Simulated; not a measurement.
# B2PLYP/cc-pVDZ run of GeHCl3 (SMILES [Cl][GeH]([Cl])[Cl])

What is the energy change on altering one bond length of GeHCl3 at B2PLYP/cc-pVDZ? 

The results are computed with an electronic-structure code.

61 further runs of the same task are left out: 12 that didn't finish, 49 set aside as unsound or not needed. Runs told in other sessions of the task aren't counted.

### Step 1. The structure to begin with

The species is GeHCl3 (5 atoms), meant as a singlet with charge 0. As SMILES, `[Cl][GeH]([Cl])[Cl]`. The shape is that of a PBE0-D4/def2-TZVP optimisation.

Bond lengths: Cl1–Ge2 2.126 Å, Ge2–Cl3 2.126 Å, Ge2–Cl4 2.126 Å, Ge2–H5 1.525 Å. Angles: Cl1–Ge2–Cl3 108.5°, Cl1–Ge2–Cl4 108.5°, Cl3–Ge2–Cl4 108.5°, Cl1–Ge2–H5 110.4°, Cl3–Ge2–H5 110.5°, Cl4–Ge2–H5 110.5°.

### Step 2. A single-point energy at B2PLYP/cc-pVDZ

job.yaml

```yaml
crystal:
  periodic: [false, false, false]
  atoms:
    - symbol: Cl
      position_ang: [-1.177700, -0.012800, 1.700700]
    - symbol: Ge
      position_ang: [0.102400, 0.090600, 0.006200]
    - symbol: Cl
      position_ang: [1.117900, -1.767600, -0.185300]
    - symbol: Cl
      position_ang: [-1.095100, 0.385600, -1.725800]
    - symbol: H
      position_ang: [1.102600, 1.230700, 0.163000]
basis:
  gaussian: {orbitals: cc-pVDZ}
hamiltonian: {xc: {name: B2PLYP}}
correlation: {frozen_orbitals: {Cl: 5, Ge: 9, H: 0}}
accuracy: high
output: {orbitals: {seedname: orbitals}}
```

Started as:

```bash
dft run job.yaml --threads 1 --pin off --max-ram 3480MiB --events-out events.jsonl --progress --plain --runs-dir runs
```

Standard output:

```text
Warning: RAYON_NUM_THREADS=1 ignored (pool sized by the plan → 1); use --threads N
Functional definition: B2PLYP
  name "B2PLYP"
  parameter a = 0.53
  parameter c = 0.27
  exchange = (1 - a)*b88_x + a*exact_x
  correlation = (1 - c)*lyp_c + c*(mp2_os + mp2_ss)
1925 factors; integrals over basis functions are off by at most 4.6e-9 eV
mean field evaluation 1: about -94076.3433 eV, gradient 2.0e1 eV
mean field evaluation 2: about -94076.5017 eV, gradient 2.0e1 eV
mean field evaluation 4: about -94077.6706 eV, gradient 9.6e-1 eV
mean field evaluation 8: about -94077.6780 eV, gradient 1.2e-2 eV
mean field evaluation 16: about -94077.6780 eV, gradient 2.0e-6 eV
mean field -94077.67799990 eV, -3457.2908983557 hartree, gradient 3.1e-8 eV, S^2 0.000000; 0 other end points of the search recorded, 0 dependent functions left out
24 core orbitals not correlated: weight in the atoms' cores, before any rotation towards them, 1.000 or more for the frozen orbitals, at most 0.000 for the correlated occupied ones
reference -94077.67802506 eV, -3457.2908992805 hartree; 18, 18 occupied and 44, 44 virtual orbitals, 1925 factors
second order -16.99707016 eV of doubles, -0.00000000 eV of singles
Total energy: -94082.26723401 eV, -3457.4595495985 hartree
```

Run time: 30 s. Hardware: 1 thread of Arm Neoverse N1, shared host; peak memory 0.36 GiB.

### Step 3. The distorted shape

job.yaml

```yaml
crystal:
  periodic: [false, false, false]
  atoms:
    - {symbol: Cl, position_ang: [-2.396306, 2.217050, 1.930501]}
    - {symbol: Ge, position_ang: [-1.116206, 2.320450, 0.236001]}
    - {symbol: Cl, position_ang: [1.117900, -1.767600, -0.185300]}
    - {symbol: Cl, position_ang: [-2.313706, 2.615450, -1.495999]}
    - {symbol: H, position_ang: [-0.116006, 3.460550, 0.392801]}
basis:
  gaussian: {orbitals: cc-pVDZ}
hamiltonian: {xc: {name: B2PLYP}}
correlation: {frozen_orbitals: {Cl: 5, Ge: 9, H: 0}}
accuracy: high
output: {orbitals: {seedname: orbitals}}
```

Started as:

```bash
dft run job.yaml --threads 1 --pin off --max-ram 3480MiB --events-out events.jsonl --progress --plain --runs-dir runs
```

Standard output:

```text
Warning: RAYON_NUM_THREADS=1 ignored (pool sized by the plan → 1); use --threads N
Functional definition: B2PLYP
  name "B2PLYP"
  parameter a = 0.53
  parameter c = 0.27
  exchange = (1 - a)*b88_x + a*exact_x
  correlation = (1 - c)*lyp_c + c*(mp2_os + mp2_ss)
1823 factors; integrals over basis functions are off by at most 4.4e-9 eV
mean field evaluation 1: about -94068.0296 eV, gradient 3.0e1 eV
mean field evaluation 2: about -94068.1358 eV, gradient 3.0e1 eV
mean field evaluation 4: about -94070.0108 eV, gradient 2.0e1 eV
mean field evaluation 8: about -94071.2480 eV, gradient 1.7e1 eV
mean field evaluation 16: about -94072.6439 eV, gradient 2.3e-4 eV
mean field evaluation 32: about -94072.6422 eV, gradient 5.3e-1 eV
mean field evaluation 64: about -93990.2381 eV, gradient 5.9e1 eV
mean field -94072.64388148 eV, -3457.1058979162 hartree, gradient 2.1e-8 eV, S^2 0.000000; 4 other end points of the search recorded, 0 dependent functions left out; unrestricted orbitals would lower it
24 core orbitals not correlated: weight in the atoms' cores, before any rotation towards them, 1.000 or more for the frozen orbitals, at most 0.000 for the correlated occupied ones
reference -94072.64391090 eV, -3457.1058989974 hartree; 18, 18 occupied and 44, 44 virtual orbitals, 1823 factors
second order -19.84253961 eV of doubles, -0.00000000 eV of singles
Total energy: -94078.00139660 eV, -3457.3027829653 hartree
```

Wall time 48 s (1 thread of Arm Neoverse N1, shared host); peak memory 0.49 GiB.

### Step 4. What came out

At B2PLYP/cc-pVDZ, 24 core orbitals frozen:

| quantity | value |
| --- | --- |
| first shape: total energy | -3457.45955 Eh |
| first shape: HOMO energy (SCF part's orbitals) | -10.53 eV |
| first shape: LUMO energy (SCF part's orbitals) | 0.07 eV |
| first shape: HOMO–LUMO gap (SCF part's orbitals) | 10.60 eV |
| distorted shape: total energy | -3457.30278 Eh |
| distorted shape: HOMO energy (SCF part's orbitals) | -7.51 eV |
| distorted shape: LUMO energy (SCF part's orbitals) | -5.31 eV |
| distorted shape: HOMO–LUMO gap (SCF part's orbitals) | 2.21 eV |
| energy change with the Ge2–Cl3 bond stretched from 2.126 to 4.678 Å | 4.266 eV |

In words: One bond (distorted shape) is far stretched, which a spin-restricted single reference describes badly; perturbation theory on it can break down and give far too much correlation. With the Ge2–Cl3 bond stretched from 2.126 to 4.678 Å the energy rises by 4.27 eV (412 kJ/mol). The first shape isn't relaxed at this level, so the change isn't measured from a minimum. A restricted reference can't describe the breaking bond well at this length. The restricted solution (distorted shape) is unstable to spin breaking: an unrestricted one lies lower.
